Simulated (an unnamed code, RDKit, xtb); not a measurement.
# Which structure has the formula C3H8Ge+?, part 2 of 2

Task: start from the formula C3H8Ge+ (charge +1, odd number of electrons), draw up candidate structures, narrow them down in stages, and characterise the one that lies lowest at 298.15 K.

xtb, the unnamed code and PySCF; isolated molecules. Earlier steps stand in the parts before.

**11. c426b at MP2/def2-TZVPP**

Input file input.yaml:

```yaml
crystal:
  periodic: [false, false, false]
  atoms:
    - {symbol: C, position_ang: [-1.610924, -1.342899, -0.286108]}
    - {symbol: C, position_ang: [-0.996748, -2.616155, -0.115056]}
    - {symbol: C, position_ang: [0.225539, -0.852581, 2.654610]}
    - {symbol: Ge, position_ang: [-1.151372, -1.978784, 1.861687]}
    - {symbol: H, position_ang: [-1.015019, -0.458396, -0.499075]}
    - {symbol: H, position_ang: [-2.691482, -1.247651, -0.362385]}
    - {symbol: H, position_ang: [-1.603932, -3.515465, -0.211710]}
    - {symbol: H, position_ang: [0.061963, -2.729268, -0.344869]}
    - {symbol: H, position_ang: [-2.539787, -2.226907, 2.467520]}
    - {symbol: H, position_ang: [1.073867, -0.755663, 1.974214]}
    - {symbol: H, position_ang: [0.551046, -1.318663, 3.589356]}
    - {symbol: H, position_ang: [-0.207078, 0.128820, 2.873138]}
basis:
  gaussian:
    orbitals: def2-TZVPP
total_charge: 1
magnetization:
  spin_polarized: true
  initial_magnetization: 1
correlation:
  method: mp2
  frozen_orbitals: {C: 1, H: 0, Ge: 9}
```

Launch:

```
$ dft run input.yaml --threads 2 --pin off --max-ram 4350MiB --events-out events.jsonl --progress --plain --runs-dir runs
```

Output, shortened:

```text
Warning: RAYON_NUM_THREADS=2 ignored (pool sized by the plan → 2); use --threads N
Functional definition: HF
  name "HF"
[...]
1485 factors; integrals over basis functions are off by at most 1.0e-3 eV
[...]
mean field -59684.93374752 eV, -2193.3808593202 hartree, gradient 2.4e-6 eV, S^2 0.795616; 0 other end points of the search recorded, 0 dependent functions left out
12 core orbitals not correlated: weight in the atoms' cores, before any rotation towards them, 1.000 or more for the frozen orbitals, at most 0.000 for the correlated occupied ones
reference -59684.93374752 eV, -2193.3808593202 hartree; 17, 16 occupied and 224, 225 virtual orbitals, 1485 factors
second order -20.08759772 eV of doubles, -0.00000000 eV of singles
Total energy: -59705.02134524 eV, -2194.1190649206 hartree
```

Wall time 14 s (2 threads of Arm Neoverse V1, shared host); peak memory 0.77 GiB.

**12. c333b at CCSD(T)/def2-SVP**

Input file input.yaml:

```yaml
crystal:
  periodic: [false, false, false]
  atoms:
    - {symbol: C, position_ang: [1.619436, -1.559458, -1.279120]}
    - {symbol: C, position_ang: [0.467816, -2.042080, -0.491718]}
    - {symbol: C, position_ang: [-2.595567, -1.800494, 0.867332]}
    - {symbol: Ge, position_ang: [-1.133554, -1.087509, -0.180702]}
    - {symbol: H, position_ang: [2.527651, -1.576927, -0.652770]}
    - {symbol: H, position_ang: [1.833051, -2.271613, -2.094407]}
    - {symbol: H, position_ang: [1.495527, -0.559790, -1.701172]}
    - {symbol: H, position_ang: [0.544654, -3.036117, -0.049511]}
    - {symbol: H, position_ang: [-1.205158, 0.309857, -0.819979]}
    - {symbol: H, position_ang: [-2.784774, -1.122893, 1.707448]}
    - {symbol: H, position_ang: [-3.493433, -1.827542, 0.239784]}
    - {symbol: H, position_ang: [-2.358750, -2.801078, 1.233432]}
basis:
  gaussian: {orbitals: def2-SVP}
total_charge: 1
magnetization: {spin_polarized: true, initial_magnetization: 1}
correlation: {method: ccsd_t, frozen_orbitals: {C: 1, H: 0, Ge: 9}}
scf: {omitted_lower_state_checks: [cluster_reference]}
```

Launch:

```
$ dft run input.yaml --threads 2 --pin off --max-ram 4350MiB --events-out events.jsonl --progress --plain --runs-dir runs
```

Output, shortened:

```text
Warning: RAYON_NUM_THREADS=2 ignored (pool sized by the plan → 2); use --threads N
Functional definition: HF
  name "HF"
[...]
1172 factors; integrals over basis functions are off by at most 1.5e-3 eV
[...]
mean field -59674.29305756 eV, -2192.9898211769 hartree, gradient 2.5e-6 eV, S^2 0.758449; 0 other end points of the search recorded, 0 dependent functions left out
12 core orbitals not correlated: weight in the atoms' cores, before any rotation towards them, 1.000 or more for the frozen orbitals, at most 0.000 for the correlated occupied ones
reference -59674.29305756 eV, -2192.9898211769 hartree; 17, 16 occupied and 85, 86 virtual orbitals, 1172 factors
second order -16.72176625 eV of doubles, -0.00000000 eV of singles
cycle   1  -17.40673509 eV  change   -6.8e-1 eV  update   9.5e-2
[...]
cycle  10  -18.02873793 eV  change    1.4e-5 eV  update   3.0e-5
perturbative correction -0.54305478 eV, -0.0199568950 hartree
Total energy: -59692.86485027 eV, -2193.6723219703 hartree
Checks for a lower state left out: cluster_reference
```

Wall time 57 s (2 threads of Arm Neoverse V1, shared host); peak memory 1.3 GiB.

**13. Putting it together**

Energies in kcal/mol from c426b; G adds the thermal terms to the CCSD(T)/def2-SVP + MP2/def2-TZVPP - MP2/def2-SVP energy.

| label | SMILES | spin | B3LYP/6-31G* | HF/def2-SVP | MP2/def2-SVP | CCSD(T)/def2-SVP + MP2/def2-TZVPP - MP2/def2-SVP | G | share at equilibrium | T1 |
| --- | --- | --- | --- | --- | --- | --- | --- | --- | --- |
| c426b | [CH3][GeH]1[CH2][CH2]1 ‡ | doublet | 0.0 | 0.0 | 0.0 | 0.0 | 0.0 | 99.9 % | 0.014 |
| c333b | C[CH][GeH+][CH3] | doublet | 1.7 | -5.3 | 1.5 | 4.7 | 4.5 | < 0.1 % | 0.014 |
| c333a | C[CH][GeH+][CH3] | doublet | 2.1 | -5.1 | 1.7 | 4.9 | 4.8 | < 0.1 % | 0.014 |
| c502ar | C[CH][CH2][GeH2+] | doublet | 3.8 | 1.6 | 4.1 | 7.4 | 7.1 | < 0.1 % | 0.015 |

‡ marks the bonded skeleton alone, with all bonds drawn single: no Lewis structure was assigned that passes a check against the bond lengths.

Lowest found: c426b, `[CH3][GeH]1[CH2][CH2]1` ‡, a doublet of point group C1. Bond lengths: C1–C2 1.424 Å, C2–Ge4 2.083 Å, C3–Ge4 1.948 Å, C1–H5 1.088 Å, C1–H6 1.087 Å, C2–H7 1.089 Å, C2–H8 1.089 Å, Ge4–H9 1.535 Å, C3–H10 1.092 Å, C3–H11 1.094 Å, C3–H12 1.095 Å. Some angles: C1–C2–Ge4 79.0°, C2–Ge4–C3 120.7°, C1–C2–H7 119.1°, C1–C2–H8 119.1°, Ge4–C2–H7 107.2°, Ge4–C2–H8 107.7°, C2–C1–H5 121.0°, C2–C1–H6 121.0°, C2–Ge4–H9 113.1°, C3–Ge4–H9 124.9°. A long bond or contact: C1–Ge4 2.287 Å.

```xyz
12

C    -1.6109   -1.3429   -0.2861
C    -0.9967   -2.6162   -0.1151
C     0.2255   -0.8526    2.6546
Ge   -1.1514   -1.9788    1.8617
H    -1.0150   -0.4584   -0.4991
H    -2.6915   -1.2477   -0.3624
H    -1.6039   -3.5155   -0.2117
H     0.0620   -2.7293   -0.3449
H    -2.5398   -2.2269    2.4675
H     1.0739   -0.7557    1.9742
H     0.5510   -1.3187    3.5894
H    -0.2071    0.1288    2.8731
```

‡ marks the bonded skeleton alone, with all bonds drawn single: no Lewis structure was assigned that passes a check against the bond lengths.

**14. Density, orbitals and dipole (PBE0/def2-TZVPD)**

Input file input.yaml:

```yaml
crystal:
  periodic: [false, false, false]
  atoms:
    - {symbol: C, position_ang: [-1.610924, -1.342899, -0.286108]}
    - {symbol: C, position_ang: [-0.996748, -2.616155, -0.115056]}
    - {symbol: C, position_ang: [0.225539, -0.852581, 2.654610]}
    - {symbol: Ge, position_ang: [-1.151372, -1.978784, 1.861687]}
    - {symbol: H, position_ang: [-1.015019, -0.458396, -0.499075]}
    - {symbol: H, position_ang: [-2.691482, -1.247651, -0.362385]}
    - {symbol: H, position_ang: [-1.603932, -3.515465, -0.211710]}
    - {symbol: H, position_ang: [0.061963, -2.729268, -0.344869]}
    - {symbol: H, position_ang: [-2.539787, -2.226907, 2.467520]}
    - {symbol: H, position_ang: [1.073867, -0.755663, 1.974214]}
    - {symbol: H, position_ang: [0.551046, -1.318663, 3.589356]}
    - {symbol: H, position_ang: [-0.207078, 0.128820, 2.873138]}
basis:
  gaussian:
    orbitals: def2-TZVPD
total_charge: 1
magnetization:
  spin_polarized: true
  initial_magnetization: 1
hamiltonian:
  xc: pbe0
output: {forces: true, orbitals: {seedname: orbitals}}
```

Launch:

```
$ dft run input.yaml --threads 2 --pin off --max-ram 4350MiB --events-out events.jsonl --progress --plain --runs-dir runs
```

Output, shortened:

```text
Warning: RAYON_NUM_THREADS=2 ignored (pool sized by the plan → 2); use --threads N
Functional definition: PBE0
  name "PBE0"
[...]
1356 factors; their error is unknown
[...]
mean field -59741.17407317 eV, -2195.4476531670 hartree, gradient 8.3e-5 eV, S^2 0.757625; 0 other end points of the search recorded, 0 dependent functions left out
[...]
reference -59741.17410528 eV, -2195.4476543468 hartree; 29, 28 occupied and 208, 209 virtual orbitals, 1356 factors
[...]
Atom 7 at     0.061963    -2.729268    -0.344869 Å, force    -0.077093     0.024725     0.042967 eV/Å
Atom 8 at    -2.539787    -2.226907     2.467520 Å, force     0.174180     0.004953    -0.068025 eV/Å
Atom 9 at     1.073867    -0.755663     1.974214 Å, force    -0.080961    -0.013594     0.048155 eV/Å
Atom 10 at     0.551046    -1.318663     3.589356 Å, force    -0.033946     0.029085    -0.071347 eV/Å
Atom 11 at    -0.207078     0.128820     2.873138 Å, force     0.019494    -0.087148    -0.023827 eV/Å
Dipole moment:     0.020868     0.041858    -0.233291 e Å
```

Wall time 16 s (2 threads of Arm Neoverse V1, shared host); peak memory 0.82 GiB.

**15. Frequencies after a tight-binding relaxation (GFN2-xTB)**

Input file start.xyz:

```xyz
12
c426b
C     -1.610924    -1.342899    -0.286108
C     -0.996748    -2.616155    -0.115056
C      0.225539    -0.852581     2.654610
Ge    -1.151372    -1.978784     1.861687
H     -1.015019    -0.458396    -0.499075
H     -2.691482    -1.247651    -0.362385
H     -1.603932    -3.515465    -0.211710
H      0.061963    -2.729268    -0.344869
H     -2.539787    -2.226907     2.467520
H      1.073867    -0.755663     1.974214
H      0.551046    -1.318663     3.589356
H     -0.207078     0.128820     2.873138
```

Launch:

```
$ xtb start.xyz --gfn 2 --ohess tight --chrg 1 --uhf 1
```

Output, shortened:

```text
[...]
         ::                     SUMMARY                     ::
         :::::::::::::::::::::::::::::::::::::::::::::::::::::
         :: total energy             -11.904451218928 Eh    ::
         :: gradient norm              0.000245095670 Eh/a0 ::
         :: HOMO-LUMO gap              2.742239717012 eV    ::
         ::.................................................::
         :: SCC energy               -12.074790981859 Eh    ::
         :: -> isotropic ES            0.076013292898 Eh    ::
         :: -> anisotropic ES         -0.012124470658 Eh    ::
         :: -> anisotropic XC          0.011738548831 Eh    ::
         :: -> dispersion             -0.005340519224 Eh    ::
         :: repulsion energy           0.170339762931 Eh    ::
         :: add. restraining           0.000000000000 Eh    ::
         :: total charge               1.000000000000 e     ::
         :::::::::::::::::::::::::::::::::::::::::::::::::::::
[...]
          | TOTAL ENERGY              -11.904451218929 Eh   |
          | TOTAL ENTHALPY            -11.806170339899 Eh   |
          | TOTAL FREE ENERGY         -11.847524813802 Eh   |
          | GRADIENT NORM               0.000245104025 Eh/α |
[...]
```

**16. One electron fewer at the same geometry (PBE0/def2-TZVPD)**

input.yaml: that of step 14 with these lines changed.

```diff
@@ -16,10 +16,4 @@
 basis:
-  gaussian:
-    orbitals: def2-TZVPD
-total_charge: 1
-magnetization:
-  spin_polarized: true
-  initial_magnetization: 1
-hamiltonian:
-  xc: pbe0
-output: {forces: true, orbitals: {seedname: orbitals}}
+  gaussian: {orbitals: def2-TZVPD}
+total_charge: 2
+hamiltonian: {xc: pbe0}
```

Launch:

```
$ dft run input.yaml --threads 2 --pin off --max-ram 4350MiB --events-out events.jsonl --progress --plain --runs-dir runs
```

Output, shortened:

```text
Warning: RAYON_NUM_THREADS=2 ignored (pool sized by the plan → 2); use --threads N
Functional definition: PBE0
  name "PBE0"
[...]
1356 factors; their error is unknown
[...]
mean field -59727.30565561 eV, -2194.9379982220 hartree, gradient 8.3e-5 eV, S^2 0.000000; 0 other end points of the search recorded, 0 dependent functions left out
reference -59727.30568749 eV, -2194.9379993933 hartree; 28, 28 occupied and 209, 209 virtual orbitals, 1356 factors
Total energy: -59727.30568749 eV, -2194.9379993933 hartree
```

It took 6 s on 2 threads of Arm Neoverse V1, shared host.

Difference from the parent: 13.87 eV. Only this spin of the product was run; a higher spin can lie lower.

**17. One electron more at the same geometry (PBE0/def2-TZVPD)**

input.yaml: that of step 16 with these lines changed.

```diff
@@ -16,4 +16,7 @@
 basis:
-  gaussian: {orbitals: def2-TZVPD}
-total_charge: 2
-hamiltonian: {xc: pbe0}
+  gaussian:
+    orbitals: def2-TZVPD
+scf:
+  lower_state_search: off
+hamiltonian:
+  xc: {name: PBE0}
```

Launch:

```
$ dft run input.yaml --threads 2 --pin off --max-ram 4350MiB --events-out events.jsonl --progress --plain --runs-dir runs
```

Output, shortened:

```text
Warning: RAYON_NUM_THREADS=2 ignored (pool sized by the plan → 2); use --threads N
Functional definition: PBE0
  name "PBE0"
[...]
1356 factors; their error is unknown
[...]
mean field -59748.05366090 eV, -2195.7004733527 hartree, gradient 9.5e-7 eV, S^2 0.000000; 0 other end points of the search recorded, 0 dependent functions left out
reference -59748.05369802 eV, -2195.7004747168 hartree; 29, 29 occupied and 208, 208 virtual orbitals, 1356 factors
Total energy: -59748.05369802 eV, -2195.7004747168 hartree
Checks for a lower state left out: stability, starts, cluster_reference, orbital_swaps, neighbouring_geometries, increment
```

Run time: 3.9 s. Hardware: 2 threads of Arm Neoverse V1, shared host.

Parent less the species with the added electron: 6.88 eV.

**18. The quartet at the same geometry (PBE0/def2-TZVPD)**

input.yaml: that of step 17 with these lines changed.

```diff
@@ -18,5 +18,7 @@
     orbitals: def2-TZVPD
-scf:
-  lower_state_search: off
 hamiltonian:
   xc: {name: PBE0}
+total_charge: 1
+magnetization:
+  spin_polarized: true
+  initial_magnetization: 3
```

Launch:

```
$ dft run input.yaml --threads 2 --pin off --max-ram 4350MiB --events-out events.jsonl --progress --plain --runs-dir runs
```

Output, shortened:

```text
Warning: RAYON_NUM_THREADS=2 ignored (pool sized by the plan → 2); use --threads N
Functional definition: PBE0
  name "PBE0"
[...]
1356 factors; their error is unknown
[...]
mean field -59735.09692000 eV, -2195.2243219071 hartree, gradient 2.6e-5 eV, S^2 3.761334; 4 other end points of the search recorded, 0 dependent functions left out
reference -59735.09696096 eV, -2195.2243234124 hartree; 30, 27 occupied and 207, 210 virtual orbitals, 1356 factors
Total energy: -59735.09696096 eV, -2195.2243234124 hartree
```

Run time: 22 s. Hardware: 2 threads of Arm Neoverse V1, shared host; peak memory 0.85 GiB.

It lies 6.08 eV above the doublet.

**19. What came out**

What follows sums up all 2 parts.

| quantity | value |
| --- | --- |
| lowest structure found | [CH3][GeH]1[CH2][CH2]1 ‡, doublet, C1 |
| next finalist | C[CH][GeH+][CH3], doublet, 4.5 kcal/mol higher in G |
| share at equilibrium, among the finalists | 99.9 % |
| funnel | 56 starts, 29 minima at GFN2-xTB, 9 screening runs, 2 rescued, 6 relaxed, 4 ranked |
| harmonic wavenumbers, lowest and highest (B3LYP/6-31G*) | 69 and 3271 cm⁻¹ |
| rotational constants, same geometry | 0.3018, 0.1106, 0.09877 cm⁻¹ |
| HOMO energy (highest over α and β) (PBE0/def2-TZVPD) | -11.80 eV |
| LUMO energy (lowest over α and β) (PBE0/def2-TZVPD) | -8.78 eV |
| vertical ionisation energy (to the singlet ion of charge +2) | 13.87 eV |
| vertical recombination energy (electron added) | 6.88 eV |
| vertical quartet less doublet | +6.08 eV |

**Reading.** The search ends on `[CH3][GeH]1[CH2][CH2]1` ‡. Among the finalists first place is clear (4.5 kcal/mol); structures outside the list aren't covered. B3LYP/6-31G* and MP2/def2-SVP already put its bonding pattern lowest among the structures in one piece; HF/def2-SVP favours the doublet C[CH][GeH+][CH3]. Lowest found is not proven lowest: the search is finite, and each finalist counts with one conformer. Patterns outside the rules of the enumeration were met only by chance.

‡ marks the bonded skeleton alone, with all bonds drawn single: no Lewis structure was assigned that passes a check against the bond lengths.
